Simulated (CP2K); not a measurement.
# C2H5AsS (SMILES SC1C[AsH]1): GFN1-xTB

Aim: the vertical ionisation energy of C2H5AsS at GFN1-xTB, from 2 runs. 

Program for the calculation: CP2K 2026.2.

7 further runs of the same task are left out: 3 that didn't finish, 4 set aside as unsound or not needed.

### Step 1. The system as given

C2H5AsS: 9 atoms, total charge 0, spin state singlet. SMILES: `SC1C[AsH]1`. Geometry: a GFN2-xTB relaxation, a rough one for these elements and not checked as a minimum. This is one conformer, not always the lowest.

Bond lengths: S1–C2 1.805 Å, C2–C3 1.486 Å, C2–As4 1.973 Å, C3–As4 1.956 Å, S1–H5 1.333 Å, C2–H6 1.085 Å, C3–H7 1.084 Å, C3–H8 1.083 Å, As4–H9 1.515 Å. Some angles: S1–C2–C3 116.0°, S1–C2–As4 119.5°, C3–C2–As4 67.2°, C2–C3–As4 68.4°, C2–As4–C3 44.4°, S1–C2–H6 111.3°, C3–C2–H6 117.9°, As4–C2–H6 118.7°, C2–S1–H5 96.4°, C2–C3–H7 115.6°.

### Step 2. A single-point energy at GFN1-xTB

File molecule.inp:

```
&FORCE_EVAL
  METHOD Quickstep
  &DFT
    CHARGE 0
    MULTIPLICITY 1
    # Quickstep
    &QS
      METHOD XTB
      EPS_DEFAULT 1.0E-10
      &XTB
        GFN_TYPE 1
        CHECK_ATOMIC_CHARGES F
      &END XTB
    &END QS
    &POISSON
      PERIODIC NONE
      POISSON_SOLVER ANALYTIC
    &END POISSON
    # SCF settings
    &SCF
      SCF_GUESS ATOMIC
      EPS_SCF 1.0E-07
      MAX_SCF 50
      &OT ON
        MINIMIZER DIIS
        PRECONDITIONER FULL_ALL
      &END OT
      &OUTER_SCF
        EPS_SCF 1.0E-07
        MAX_SCF 5
      &END OUTER_SCF
    &END SCF
    # extra output
    &PRINT
      &MOMENTS
        PERIODIC F
        REFERENCE COM
        MAX_MOMENT 1
      &END MOMENTS
      &MO_CUBES
        NLUMO 1
        NHOMO -1
        WRITE_CUBE F
      &END MO_CUBES
      &HIRSHFELD OFF
      &END HIRSHFELD
    &END PRINT
  &END DFT
  # structure
  &SUBSYS
    # vacuum box
    &CELL
      ABC [angstrom] 18.6 19.4 20.1
      PERIODIC NONE
    &END CELL
    &COORD
      S      9.018165    10.363940     7.977085
      C      9.342035    10.095850     9.732695
      C      9.757185     8.721210    10.114835
      As     7.995465     9.169300    10.837545
      H      8.201755    11.406460     8.133515
      H      9.886405    10.928900    10.164185
      H      9.764305     7.993540     9.311605
      H     10.604535     8.621360    10.781545
      H      8.553835     9.744030    12.122915
    &END COORD
  &END SUBSYS
&END FORCE_EVAL
&GLOBAL
  PROJECT_NAME molecule
  RUN_TYPE ENERGY
  PRINT_LEVEL MEDIUM
&END GLOBAL
```

Started as:

```
$ OMP_NUM_THREADS=1 cp2k.psmp -i molecule.inp > molecule.out 2>&1
```

Log:

```text
CP2K| version string:                                       CP2K version 2026.2
[...]
 GLOBAL| Method name                                                        CP2K
[...]
 GLOBAL| Run type                                                         ENERGY
[...]
                             - Atoms:                                          9
[...]
                             - Spherical basis functions:                     36
[...]
 Number of electrons:                                                         24
[...]
     1 OT DIIS     0.15E+00    0.0     0.15241860       -12.8296352432 -1.28E+01
[...]
    28 OT DIIS     0.15E+00    0.0     0.00000009       -12.9384183152 -5.17E-13
  *** SCF run converged in    28 steps ***
[...]
 TB_DIPOLE| Moment [Debye]         -0.75758339       0.31370455       0.75068667
 TB_DIPOLE| Derivative [a.u.]       0.00000000       0.00000000       0.00000000
[...]
 ENERGY| Total FORCE_EVAL ( QS ) energy [hartree]            -12.938418315217426
[...]
```

Wall time 2.2 s (1 thread of Intel Xeon Platinum 8259CL at 2.50GHz (Skylake/Cascade Lake), shared host); peak memory 0.2 GiB.

### Step 3. The doublet cation, same level

File mol.inp:

```
&GLOBAL
  PROJECT_NAME mol
  RUN_TYPE ENERGY
  PRINT_LEVEL MEDIUM
&END GLOBAL

&FORCE_EVAL
  METHOD QS
  &DFT
    CHARGE 1
    MULTIPLICITY 2
    UKS T
    &QS
      METHOD XTB
      EPS_DEFAULT 1.0E-10
      &XTB
        GFN_TYPE 1
        CHECK_ATOMIC_CHARGES F
      &END XTB
    &END QS
    &POISSON
      PERIODIC NONE
      POISSON_SOLVER ANALYTIC
    &END POISSON
    &SCF
      SCF_GUESS ATOMIC
      EPS_SCF 1.0E-07
      MAX_SCF 40
      &OT
        MINIMIZER CG
        PRECONDITIONER FULL_SINGLE_INVERSE
      &END OT
      &OUTER_SCF
        EPS_SCF 1.0E-07
        MAX_SCF 10
      &END OUTER_SCF
    &END SCF
    &PRINT
      &MOMENTS
        PERIODIC F
        REFERENCE COM
        MAX_MOMENT 1
      &END MOMENTS
      &MO_CUBES
        NLUMO 1
        NHOMO -1
        WRITE_CUBE F
      &END MO_CUBES
      &HIRSHFELD OFF
      &END HIRSHFELD
    &END PRINT
  &END DFT
  &SUBSYS
    &CELL
      ABC 18.6 19.4 20.1
      PERIODIC NONE
    &END CELL
    &COORD
      S      9.018165    10.363940     7.977085
      C      9.342035    10.095850     9.732695
      C      9.757185     8.721210    10.114835
      As     7.995465     9.169300    10.837545
      H      8.201755    11.406460     8.133515
      H      9.886405    10.928900    10.164185
      H      9.764305     7.993540     9.311605
      H     10.604535     8.621360    10.781545
      H      8.553835     9.744030    12.122915
    &END COORD
  &END SUBSYS
&END FORCE_EVAL
```

Started as:

```
$ OMP_NUM_THREADS=1 cp2k.psmp -i mol.inp -o mol.out
```

Log:

```text
CP2K| version string:                                       CP2K version 2026.2
[...]
 GLOBAL| Method name                                                        CP2K
[...]
 GLOBAL| Run type                                                         ENERGY
[...]
                             - Atoms:                                          9
[...]
                             - Spherical basis functions:                     36
[...]
 Number of electrons:                                                         12
[...]
     1 OT CG       0.80E-01    0.1     0.10369473       -12.1500196163 -1.22E+01
[...]
     5 OT CG       0.12E+00    0.0     0.00000008       -12.4261365598 -1.26E-12
  *** SCF run converged in     5 steps ***
[...]
 TB_DIPOLE| Moment [Debye]          1.79235736       1.96226398      -0.57479946
 TB_DIPOLE| Derivative [a.u.]       0.00000000       0.00000000       0.00000000
[...]
 ENERGY| Total FORCE_EVAL ( QS ) energy [hartree]            -12.426136559776403
[...]
```

Wall time 3.6 s (1 thread of Intel Xeon Platinum 8259CL at 2.50GHz (Skylake/Cascade Lake), shared host); peak memory 0.2 GiB.

### Step 4. Summary of results

At GFN1-xTB:

```
                                                  quantity         value
                             singlet C2H5AsS: total energy  -12.93842 Eh
singlet C2H5AsS: dipole moment (from atomic charges alone)        1.11 D
                              singlet C2H5AsS: HOMO energy     -10.38 eV
                        singlet C2H5AsS: dispersion energy  -8.99 kJ/mol
                              doublet cation: total energy  -12.42614 Eh
        doublet cation: HOMO energy (highest over α and β)     -17.49 eV
                         doublet cation: dispersion energy  -8.99 kJ/mol
        vertical ionisation energy (to the doublet cation)     13.940 eV
```

What this shows: Removing an electron at fixed nuclei costs 13.94 eV (321 kcal/mol). xTB total energies overstate such differences by several eV unless an empirical shift is taken off; none is applied here. The dipole (singlet C2H5AsS) comes from point charges on the atoms alone, without atomic dipoles, so it is partial.
